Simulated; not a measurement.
# Cu3Sb2: one candidate of a structure search, part 3 of 4

The task: take a trial cell of Cu3Sb2 to zero force and stress.

DFT PBE, scalar-relativistic, plane waves, PAW.

## Step 4: Coarse relaxation, continued

The end of the coarse run is made exact in the group found at a tolerance of 0.06 Å and reduced to its primitive cell.

input.yaml reads:

```yaml
crystal:
  lattice:
    - [4.7634638437, 0.0, 0.0]
    - [-2.3817319219, 4.1252806987, 0.0]
    - [0.0, 0.0, 5.4537211356]
  atoms:
    - { symbol: Cu, position: [0.3333333333, 0.6666666667, 0.0] }
    - { symbol: Cu, position: [0.6666666667, 0.3333333333, 0.0] }
    - { symbol: Cu, position: [0.0, 0.0, 0.0] }
    - { symbol: Sb, position: [0.3333333333, 0.6666666667, 0.5] }
    - { symbol: Sb, position: [0.6666666667, 0.3333333333, 0.5] }
basis:
  ecutwfc: 420
kpoints:
  mp_grid: { grid: [6, 6, 4] }
hamiltonian:
  xc: pbe
scf:
  occupations: { method: gaussian, width: 0.1 }
  lower_state_search: "off"
output:
  forces: true
  stress: true
  eigenvalues: true
relax:
  adjacent_minimum: "off"
  f_tol: 0.04
  max_steps: 70
  cell: { stress_tol: 0.4 }
```

The run is started by

```bash
dft run input.yaml --threads 1 --pin off --max-ram 2048MiB --backend cpu --events-out ev --progress --plain --runs-dir out
```

The log of the run:

```text
Warning: RAYON_NUM_THREADS=1 ignored (pool sized by the plan → 1); use --threads N
Engine: dft, aarch64-unknown-linux-gnu
Pseudopotentials: kind: paw
Pseudopotential: Cu, paw, valence charge 19, recommended cutoff 420 eV (normal), Cu.paw
Pseudopotential: Sb, paw, valence charge 15, recommended cutoff 420 eV (normal), Sb.paw
Functional definition: PBE
  parameter kappa = 0.804
  parameter beta = 0.06672455060314922
  exchange = pbe_x(kappa = kappa, mu = beta*pi^2/3)
  correlation = pbe_c(beta = beta)
Crystal: 5 atoms, lattice volume = 107.169 Å³
Basis set: ecut = 420 eV, 2053 PW (Γ), exchange–correlation on 64×64×80 points (8 copies of the dense FFT grid, shifted against one another)
Bands: 53, of which v1, the nominal top of the filled ones, is band 44 counted from 1 (43 counted from 0)
Symmetry: 24 space group operations
Space group: P6/mmm (ITA 191), of the structure as read, at distance tolerance 4.7e-5 Å
k-points: 21 of 144
Non-local potential: Cu, projectors of the file, l = 0: 3, l = 1: 2, l = 2: 3, l = 3: 1
Non-local potential: Sb, projectors of the file, l = 0: 2, l = 1: 2, l = 2: 2, l = 3: 2
PAW form: soft (Blöchl's): semilocal exchange-correlation on the pseudo side does not see the compensation charge
PAW one-centre angular grid: Cu, 590 points (default); XC on 64 Gauss nodes
PAW one-centre angular grid: Sb, 590 points (default); XC on 64 Gauss nodes
Initial density: superposition of atomic densities (neutral atoms: chi_scale 0, normalization atom), corrected by the library's trained network
Initial wavefunctions: pseudopotential atomic-orbital guess
Functional: x = pbe(κ = 0.804, μ = 0.2195149727645171), c = pbe(β = 0.06672455060314922)
SCF iter   1: F=—  HF=-32841.869358 eV  |F-HF|=—  |Δ(HF+E_count)|=         —  Δρ=4.69e-3  dr2=4.55e-2  ethr=1.77e-3  ⟨swp⟩=8.0  Hψ=4514  notcnv=0  defer=6
preconditioner: auto → LDOS  [insulator: Δε(μ)=0.169 eV  Ē_g=7.503 eV  σ=0.100 eV  W_gap=0.75  n_scr=22 (ndim 8)  ℏωp=23.5 eV  f_vac=0.042  D(μ)=2.00/eV (n_scr^D=8)  ε∞_Penn≈10.8  β→1.0]
SCF iter   2: F=—  HF=-32841.862742 eV  |F-HF|=—  |Δ(HF+E_count)|=   6.62e-3  Δρ=3.43e-3  dr2=7.00e-3  ethr=5.23e-5  ⟨swp⟩=2.1  Hψ=1666  notcnv=0  defer=38
SCF iter   3: F=—  HF=-32841.865560 eV  |F-HF|=—  |Δ(HF+E_count)|=   2.82e-3  Δρ=5.81e-3  dr2=2.14e-2  ethr=8.05e-6  ⟨swp⟩=2.0  Hψ=2022  notcnv=0  defer=38  recentre
SCF iter   4: F=—  HF=-32841.861263 eV  |F-HF|=—  |Δ(HF+E_count)|=   4.30e-3  Δρ=5.31e-4  dr2=2.62e-4  ethr=8.05e-6  ⟨swp⟩=2.0  Hψ=1895  notcnv=0  defer=38
SCF iter   5: F=—  HF=-32841.861269 eV  |F-HF|=—  |Δ(HF+E_count)|=   6.18e-6  Δρ=3.80e-4  dr2=8.54e-5  ethr=3.02e-7  ⟨swp⟩=2.0  Hψ=1406  notcnv=0  defer=38
SCF iter   6: F=—  HF=-32841.861291 eV  |F-HF|=—  |Δ(HF+E_count)|=   2.15e-5  Δρ=6.02e-5  dr2=3.00e-6  ethr=9.81e-8  ⟨swp⟩=2.0  Hψ=1763  notcnv=0  defer=38
SCF iter   7: F=—  HF=-32841.861292 eV  |F-HF|=—  |Δ(HF+E_count)|=   7.96e-7  Δρ=1.12e-5  dr2=1.13e-7  ethr=3.45e-9  ⟨swp⟩=2.0  Hψ=1340  notcnv=0  defer=38
SCF iter   8: F=-32841.861292 eV  HF=-32841.861292 eV  |F-HF|=7.70e-9  |Δ(HF+E_count)|=   9.29e-8  Δρ=4.44e-6  dr2=1.84e-8  ethr=1.15e-10  ⟨swp⟩=9.8  Hψ=4435  notcnv=0
SCF 1 converged in 8 iterations: F = -32841.861292 eV  dr2 = 1.84e-8
relax step   1: F+E_penalty+E_count = -32841.86129183 eV  Δ(F+E_penalty+E_count) = +0.000e0 eV  max|allowed force component| = 4.584e-16 eV/Å  Δτ_max = 0.0000 Å  P = +1.173 GPa  Ω = 107.169 Å³  (8 SCF iters, dr2 threshold 1.00e-7 eV, accepted)
Crystal: 5 atoms, lattice volume = 109.147 Å³
Basis set: ecut = 420 eV, 2111 PW (Γ), exchange–correlation on 64×64×80 points (8 copies of the dense FFT grid, shifted against one another)
Initial density: handed on by an earlier stage of this run
Initial wavefunctions: those handed on with the density
iter 1 solved again at ethr=2.19e-5 eV; its pass at ethr=3.10e-3 eV (dr2=1.90e-2 eV) is discarded
SCF iter   1: F=—  HF=-32841.941761 eV  |F-HF|=—  |Δ(HF+E_count)|=         —  Δρ=5.16e-3  dr2=2.00e-2  ethr=2.19e-5  ⟨swp⟩=2.1  Hψ=5954  notcnv=0
preconditioner: auto → LDOS  [insulator: Δε(μ)=0.175 eV  Ē_g=7.505 eV  σ=0.100 eV  W_gap=0.73  n_scr=28 (ndim 8)  ℏωp=23.3 eV  f_vac=0.045  D(μ)=1.37/eV (n_scr^D=8)  ε∞_Penn≈10.6  β→1.0]
SCF iter   2: F=—  HF=-32841.960597 eV  |F-HF|=—  |Δ(HF+E_count)|=   1.88e-2  Δρ=1.37e-2  dr2=1.23e-1  ethr=2.19e-5  ⟨swp⟩=2.5  Hψ=2273  notcnv=0  recentre
SCF iter   3: F=—  HF=-32841.938663 eV  |F-HF|=—  |Δ(HF+E_count)|=   2.19e-2  Δρ=3.16e-3  dr2=6.96e-3  ethr=2.19e-5  ⟨swp⟩=2.1  Hψ=2280  notcnv=0  defer=51
SCF iter   4: F=—  HF=-32841.937445 eV  |F-HF|=—  |Δ(HF+E_count)|=   1.22e-3  Δρ=5.82e-4  dr2=2.35e-4  ethr=8.00e-6  ⟨swp⟩=2.0  Hψ=1349  notcnv=0  defer=51
SCF iter   5: F=—  HF=-32841.937404 eV  |F-HF|=—  |Δ(HF+E_count)|=   4.08e-5  Δρ=1.35e-4  dr2=1.23e-5  ethr=2.71e-7  ⟨swp⟩=2.0  Hψ=1401  notcnv=0  defer=51
SCF iter   6: F=—  HF=-32841.937412 eV  |F-HF|=—  |Δ(HF+E_count)|=   7.47e-6  Δρ=7.40e-5  dr2=3.82e-6  ethr=1.42e-8  ⟨swp⟩=2.0  Hψ=1711  notcnv=0  defer=51
SCF iter   7: F=-32841.937411 eV  HF=-32841.937411 eV  |F-HF|=1.55e-7  |Δ(HF+E_count)|=   3.17e-7  Δρ=1.38e-5  dr2=1.61e-7  ethr=5.75e-10  ⟨swp⟩=7.7  Hψ=5201  notcnv=0
SCF 2 converged in 7 iterations: F = -32841.937411 eV  dr2 = 1.61e-7
relax step   2: F+E_penalty+E_count = -32841.93741125 eV  Δ(F+E_penalty+E_count) = -7.612e-2 eV  max|allowed force component| = 5.773e-16 eV/Å  Δτ_max = 0.0000 Å  P = -0.217 GPa  Ω = 109.147 Å³  energy of the carried Pulay correction = -6.258e-4 eV  (7 SCF iters, dr2 threshold 5.00e-7 eV, accepted)
Crystal: 5 atoms, lattice volume = 108.296 Å³
Basis set: ecut = 420 eV, 2123 PW (Γ), exchange–correlation on 64×64×80 points (8 copies of the dense FFT grid, shifted against one another)
iter 1 solved again at ethr=2.68e-6 eV; its pass at ethr=3.10e-3 eV (dr2=2.33e-3 eV) is discarded
SCF iter   1: F=—  HF=-32841.939129 eV  |F-HF|=—  |Δ(HF+E_count)|=         —  Δρ=1.79e-3  dr2=2.50e-3  ethr=2.68e-6  ⟨swp⟩=2.3  Hψ=5496  notcnv=0
preconditioner: auto → LDOS  [insulator: Δε(μ)=0.115 eV  Ē_g=7.513 eV  σ=0.100 eV  W_gap=0.56  n_scr=28 (ndim 8)  ℏωp=23.4 eV  f_vac=0.043  D(μ)=1.60/eV (n_scr^D=8)  ε∞_Penn≈10.7  β→1.0]
SCF iter   2: F=—  HF=-32841.940183 eV  |F-HF|=—  |Δ(HF+E_count)|=   1.05e-3  Δρ=3.42e-3  dr2=7.18e-3  ethr=2.68e-6  ⟨swp⟩=2.0  Hψ=2025  notcnv=0  recentre
SCF iter   3: F=—  HF=-32841.938810 eV  |F-HF|=—  |Δ(HF+E_count)|=   1.37e-3  Δρ=9.92e-4  dr2=7.18e-4  ethr=2.68e-6  ⟨swp⟩=2.0  Hψ=2025  notcnv=0
SCF iter   4: F=—  HF=-32841.938682 eV  |F-HF|=—  |Δ(HF+E_count)|=   1.28e-4  Δρ=2.59e-4  dr2=5.57e-5  ethr=8.25e-7  ⟨swp⟩=2.0  Hψ=1408  notcnv=0
SCF iter   5: F=—  HF=-32841.938679 eV  |F-HF|=—  |Δ(HF+E_count)|=   3.27e-6  Δρ=4.70e-5  dr2=1.51e-6  ethr=6.40e-8  ⟨swp⟩=2.0  Hψ=1336  notcnv=0
SCF iter   6: F=—  HF=-32841.938679 eV  |F-HF|=—  |Δ(HF+E_count)|=   8.19e-7  Δρ=3.07e-5  dr2=7.48e-7  ethr=5.75e-10  ⟨swp⟩=7.0  Hψ=5124  notcnv=0
SCF iter   7: F=-32841.938679 eV  HF=-32841.938679 eV  |F-HF|=1.83e-8  |Δ(HF+E_count)|=   1.39e-7  Δρ=5.89e-6  dr2=2.41e-8  ethr=5.75e-10  ⟨swp⟩=4.7  Hψ=3599  notcnv=0
the search or the solves at the SCF's close seem to have found levels that the self-consistency loop had missed (the run counts 1). By its estimate they hold under 1e-12 electrons; where the run keeps them, the occupations were computed again with them
SCF 3 converged in 7 iterations: F = -32841.938679 eV  dr2 = 2.41e-8
relax step   3: F+E_penalty+E_count = -32841.93867922 eV  Δ(F+E_penalty+E_count) = -1.268e-3 eV  max|allowed force component| = 3.701e-16 eV/Å  Δτ_max = 0.0000 Å  P = +0.271 GPa  Ω = 108.296 Å³  energy of the carried Pulay correction = -3.246e-4 eV  (7 SCF iters, dr2 threshold 5.00e-7 eV, accepted)
Crystal: 5 atoms, lattice volume = 108.763 Å³
iter 1 solved again at ethr=6.80e-7 eV; its pass at ethr=3.10e-3 eV (dr2=5.91e-4 eV) is discarded
SCF iter   1: F=—  HF=-32841.939148 eV  |F-HF|=—  |Δ(HF+E_count)|=         —  Δρ=9.24e-4  dr2=6.45e-4  ethr=6.80e-7  ⟨swp⟩=2.1  Hψ=4661  notcnv=0
preconditioner: auto → LDOS  [insulator: Δε(μ)=0.129 eV  Ē_g=7.509 eV  σ=0.100 eV  W_gap=0.61  n_scr=28 (ndim 8)  ℏωp=23.3 eV  f_vac=0.043  D(μ)=1.54/eV (n_scr^D=8)  ε∞_Penn≈10.7  β→1.0]
SCF iter   2: F=—  HF=-32841.939568 eV  |F-HF|=—  |Δ(HF+E_count)|=   4.19e-4  Δρ=2.04e-3  dr2=2.62e-3  ethr=6.80e-7  ⟨swp⟩=2.0  Hψ=2025  notcnv=0  recentre
SCF iter   3: F=—  HF=-32841.939057 eV  |F-HF|=—  |Δ(HF+E_count)|=   5.11e-4  Δρ=4.21e-4  dr2=1.28e-4  ethr=6.80e-7  ⟨swp⟩=2.0  Hψ=2024  notcnv=0
SCF iter   4: F=—  HF=-32841.939038 eV  |F-HF|=—  |Δ(HF+E_count)|=   1.92e-5  Δρ=1.06e-4  dr2=1.01e-5  ethr=1.47e-7  ⟨swp⟩=2.0  Hψ=1380  notcnv=0
SCF iter   5: F=-32841.939036 eV  HF=-32841.939036 eV  |F-HF|=6.18e-8  |Δ(HF+E_count)|=   1.28e-6  Δρ=2.19e-5  dr2=3.22e-7  ethr=5.56e-10  ⟨swp⟩=5.1  Hψ=5314  notcnv=0
SCF 4 converged in 5 iterations: F = -32841.939036 eV  dr2 = 3.22e-7
relax step   4: F+E_penalty+E_count = -32841.93903648 eV  Δ(F+E_penalty+E_count) = -3.573e-4 eV  max|allowed force component| = 6.222e-16 eV/Å  Δτ_max = 0.0000 Å  P = +0.003 GPa  Ω = 108.763 Å³  energy of the carried Pulay correction = -4.870e-4 eV  (5 SCF iters, dr2 threshold 4.83e-7 eV, accepted)
Basis set: ecut = 420 eV, 2123 PW (Γ), exchange–correlation on 72×72×72 points (8 copies of the dense FFT grid, shifted against one another)
Initial wavefunctions: pseudopotential atomic-orbital guess (no wavefunctions were taken with the density)
iter 1 solved again at ethr=1.00e-7 eV; its pass at ethr=3.10e-3 eV (dr2=8.73e-5 eV) is discarded
SCF iter   1: F=—  HF=-32841.935626 eV  |F-HF|=—  |Δ(HF+E_count)|=         —  Δρ=6.03e-4  dr2=9.90e-6  ethr=1.00e-7  ⟨swp⟩=3.6  Hψ=7410  notcnv=0
preconditioner: auto → LDOS  [insulator: Δε(μ)=0.129 eV  Ē_g=7.503 eV  σ=0.100 eV  W_gap=0.61  n_scr=28 (ndim 8)  ℏωp=23.3 eV  f_vac=0.042  D(μ)=1.54/eV (n_scr^D=8)  ε∞_Penn≈10.7  β→1.0]
SCF iter   2: F=—  HF=-32841.939274 eV  |F-HF|=—  |Δ(HF+E_count)|=   3.65e-3  Δρ=1.10e-4  dr2=9.70e-6  ethr=1.14e-8  ⟨swp⟩=2.1  Hψ=1566  notcnv=0
SCF iter   3: F=—  HF=-32841.939277 eV  |F-HF|=—  |Δ(HF+E_count)|=   2.46e-6  Δρ=1.88e-4  dr2=2.26e-5  ethr=1.11e-8  ⟨swp⟩=2.0  Hψ=1984  notcnv=0  recentre
SCF iter   4: F=—  HF=-32841.939268 eV  |F-HF|=—  |Δ(HF+E_count)|=   8.61e-6  Δρ=3.45e-5  dr2=8.18e-7  ethr=1.11e-8  ⟨swp⟩=2.0  Hψ=1979  notcnv=0
SCF iter   5: F=—  HF=-32841.939279 eV  |F-HF|=—  |Δ(HF+E_count)|=   1.04e-5  Δρ=1.77e-5  dr2=2.26e-7  ethr=9.40e-10  ⟨swp⟩=2.0  Hψ=1826  notcnv=0
SCF iter   6: F=—  HF=-32841.939279 eV  |F-HF|=—  |Δ(HF+E_count)|=   2.33e-7  Δρ=2.57e-6  dr2=3.24e-9  ethr=3.68e-12  ⟨swp⟩=4.8  Hψ=5078  notcnv=0
SCF iter   7: F=-32841.939279 eV  HF=-32841.939279 eV  |F-HF|=1.02e-10  |Δ(HF+E_count)|=   3.10e-8  Δρ=2.11e-7  dr2=8.86e-11  ethr=3.68e-12  ⟨swp⟩=4.0  Hψ=3447  notcnv=0
SCF 5 converged in 7 iterations: F = -32841.939279 eV  dr2 = 8.86e-11
relax step   5: F+E_penalty+E_count = -32841.93927881 eV  Δ(F+E_penalty+E_count) = -2.423e-4 eV  max|allowed force component| = 4.663e-16 eV/Å  Δτ_max = 0.0000 Å  P = +0.002 GPa  Ω = 108.763 Å³  stress off target by 2.62e-3 GPa  SCF on the basis re-selected at this cell (its energy is not comparable with the rows above)  (7 SCF iters)
basis re-selected at this cell: Δ(F+E_penalty+E_count) = -2.423e-4 eV, ΔP = -0.001 GPa vs the last step (what re-selecting the basis moved, of the pressure what is left beyond the Pulay correction that the steps carried, after the strain that the cell walked since its last selection, with what the two solves' SCF thresholds leave and, on support functions, any second-order correction that the steps lacked; it is no measure of the basis error at this ecutwfc). The dense FFT grid was sized anew with the basis: this SCF ran on 36×36×36 points, the steps before it on 32×32×40, so part of this shift can come from that change (see relax.cell in the input reference). This SCF's stress stands 2.62e-3 GPa from its target on what of the cell is left free (relax.cell.stress_tol is 4.00e-1 GPa) and its largest allowed force component is 4.66e-16 eV/Å (relax.f_tol is 4.00e-2 eV/Å): within both
SCF converged after 7 iterations
Free energy (F): -32841.939279 eV
Harris-Foulkes:  -32841.939279 eV  (|F-HF|=1.02e-10)
Internal energy: -32841.931593 eV  (E = F + TS)
E sigma→0 (E₀):  -32841.935436 eV
Entropy (-TS):   -0.007686 eV (-1.537 meV/atom)
Fermi energy:    10.356962 eV
--- Per-component energies (eV) ---
  E_band       = -1733.315402
  E_kinetic    = 1312.206957
  E_local      = -19218.987018  (includes V_loc(G=0)·N_el)
  E_nonlocal   = 1911.175733
  E_hartree    = 8584.245096
  E_xc         = -540.221175
  E_vxc        = -531.847858  (∫ρ·V_xc dr)
  E_paw        = -14155.481779  (= ΣΔE_a)
  E_vpaw       = -2374.354718  (= ΣTr[D̂ρ^β])
  E_aug_tail   = 0.000929  (compensation charges beyond the density's cutoff)
  E_ewald      = -10734.870336
  E_smearing   = -0.007686  (= −TS)
  E_closure    = 0.000000  (closes the sum)
  Σ components = -32841.939279   (vs F -32841.939279, Δ=0.00e0)
--- Forces (eV/Å), atoms counted from 1 ---
  atom   1  Cu    -0.00000000     0.00000000     0.00000000
  atom   2  Cu     0.00000000     0.00000000    -0.00000000
  atom   3  Cu    -0.00000000    -0.00000000     0.00000000
  atom   4  Sb     0.00000000     0.00000000    -0.00000000
  atom   5  Sb    -0.00000000    -0.00000000     0.00000000
  max |Σ_I F_I| component: 7.40e-17 eV/Å
--- Stress (GPa, compression-positive) ---
        0.001971       0.000000       0.000000
        0.000000       0.001971       0.000000
        0.000000       0.000000       0.002624
  P = ⅓ Tr σ = 0.0022 GPa (0.022 kbar)
--- Band table (eV; the first three rows and the last of 21) ---
  k-point 0: bands = ["-101.9516", "-101.9500", "-101.1179", "-59.4323", "-59.4303", "-59.2870", "-59.2870", "-59.2754", "-59.2754", "-58.5508", "-58.5508", "-58.4376", "-18.8018", "-18.8018", "-18.7432", "-18.6924", "-18.6924", "-18.6695", "-18.6695", "-18.6017", "-18.6017", "-18.5727", "-1.6747", "4.2509", "5.8369", "6.3106", "7.0044", "7.0044", "7.6466", "7.6466", "7.7586", "7.7586", "7.9688", "7.9688", "8.0140", "8.0140", "8.2292", "8.5847", "8.6347", "8.6347", "8.8470", "8.8470", "8.8614", "11.1807", "11.2036", "11.2036", "13.5365", "15.2853", "15.2853", "15.9377", "16.1079", "16.1079", "16.8936"]
  k-point 1: bands = ["-101.9516", "-101.9500", "-101.1179", "-59.4323", "-59.4303", "-59.2870", "-59.2870", "-59.2754", "-59.2754", "-58.5508", "-58.5508", "-58.4376", "-18.8018", "-18.8018", "-18.7420", "-18.6924", "-18.6924", "-18.6695", "-18.6695", "-18.6017", "-18.6017", "-18.5714", "-1.5613", "4.3920", "4.4734", "6.7980", "6.8358", "6.8358", "7.7733", "7.7733", "7.8037", "7.8037", "7.8356", "7.9210", "7.9210", "8.1551", "8.1551", "8.6141", "8.6141", "8.7931", "8.8356", "8.8356", "10.0774", "11.2586", "11.4810", "11.4810", "13.8680", "14.2929", "14.2929", "15.0629", "15.0629", "15.2946", "17.4474"]
  k-point 2: bands = ["-101.9516", "-101.9500", "-101.1179", "-59.4324", "-59.4304", "-59.2870", "-59.2870", "-59.2754", "-59.2754", "-58.5508", "-58.5508", "-58.4376", "-18.8018", "-18.8018", "-18.7407", "-18.6923", "-18.6923", "-18.6695", "-18.6695", "-18.6016", "-18.6016", "-18.5700", "-1.4349", "3.6455", "4.7781", "6.7229", "6.7229", "6.8550", "7.1180", "7.8054", "7.8054", "7.8526", "7.8526", "7.8572", "7.8572", "8.4138", "8.4138", "8.5399", "8.5399", "8.8256", "8.8256", "8.8386", "11.2981", "11.8490", "11.8490", "12.6204", "13.4326", "13.6612", "13.6612", "14.2344", "14.2344", "15.0402", "15.5675"]
  k-point 20: bands = ["-101.9508", "-101.9508", "-101.1179", "-59.4314", "-59.4314", "-59.2880", "-59.2812", "-59.2812", "-59.2743", "-58.5508", "-58.5508", "-58.4376", "-18.8990", "-18.7947", "-18.7947", "-18.7029", "-18.6474", "-18.6474", "-18.5951", "-18.5951", "-18.5913", "-18.5668", "0.5452", "0.5452", "5.3113", "5.6685", "5.6685", "7.0771", "7.3251", "7.3251", "7.7547", "7.7547", "8.0678", "8.1344", "8.2398", "8.2398", "8.4335", "8.5164", "8.8313", "8.8330", "8.8330", "8.9444", "8.9444", "11.8150", "11.8150", "13.9388", "14.4537", "14.4537", "16.7520", "16.8877", "16.8877", "17.5390", "17.5806"]
--- Relaxed structure (4 steps of the walk, 4 accepted, 1 SCFs on fresh bases) ---
  F+E_penalty+E_count = -32841.93927881 eV   max|allowed force component| = 4.663e-16 eV/Å   (the final SCF, on the basis selected at the relaxed cell)
  cell:  # Å, volume = 108.7632 Å³
    - [4.872823029917237, 2.953035151507695e-11, 0.0]
    - [-2.4364115149841927, 4.219988532039423, 0.0]
    - [0.0, 0.0, 5.289199221270175]
  atoms:
    - { symbol: Cu, position: [0.3333333333333333, 0.6666666666666665, 0.0] }
    - { symbol: Cu, position: [0.6666666666666666, 0.33333333333333326, 0.0] }
    - { symbol: Cu, position: [-8.781363358294486e-35, -1.540639117845703e-34, 0.0] }
    - { symbol: Sb, position: [0.3333333333333333, 0.6666666666666665, 0.5] }
    - { symbol: Sb, position: [0.6666666666666666, 0.33333333333333326, 0.5] }
```

It took 42 s on 1 thread of Arm Neoverse V1, shared host; peak memory 0.42 GiB.

Step by step:

```
step  E - E(step 1) (eV/cell)  largest force component (eV/Å)  pressure (GPa)  volume (Å³)
   1                   0.0000                          0.0000            1.17       107.17
   2                  -0.0761                          0.0000           -0.22       109.15
   3                  -0.0774                          0.0000            0.27       108.30
   4                  -0.0777                          0.0000            0.00       108.76
   5                  -0.0780                          0.0000            0.00       108.76
```

Step 1 is the start. Step 5 repeats the geometry before it on a plane-wave basis chosen anew for that cell, so its energy need not be comparable with the rows above.

|  | before | after | change |
| --- | --- | --- | --- |
| a (Å) | 4.763 | 4.873 | +2.3 % |
| b (Å) | 4.763 | 4.873 | +2.3 % |
| c (Å) | 5.454 | 5.289 | -3.0 % |
| volume (Å³/atom) | 21.43 | 21.75 | +1.5 % |
| shortest distance (Å) | 2.727 | 2.645 | -3.0 % |
| space group (0.01 Å) | P6/mmm | P6/mmm | same |

Forces and stress were held to the start's 24 operations: a distortion of lower symmetry was not tested.

[end of part 3 of 4]
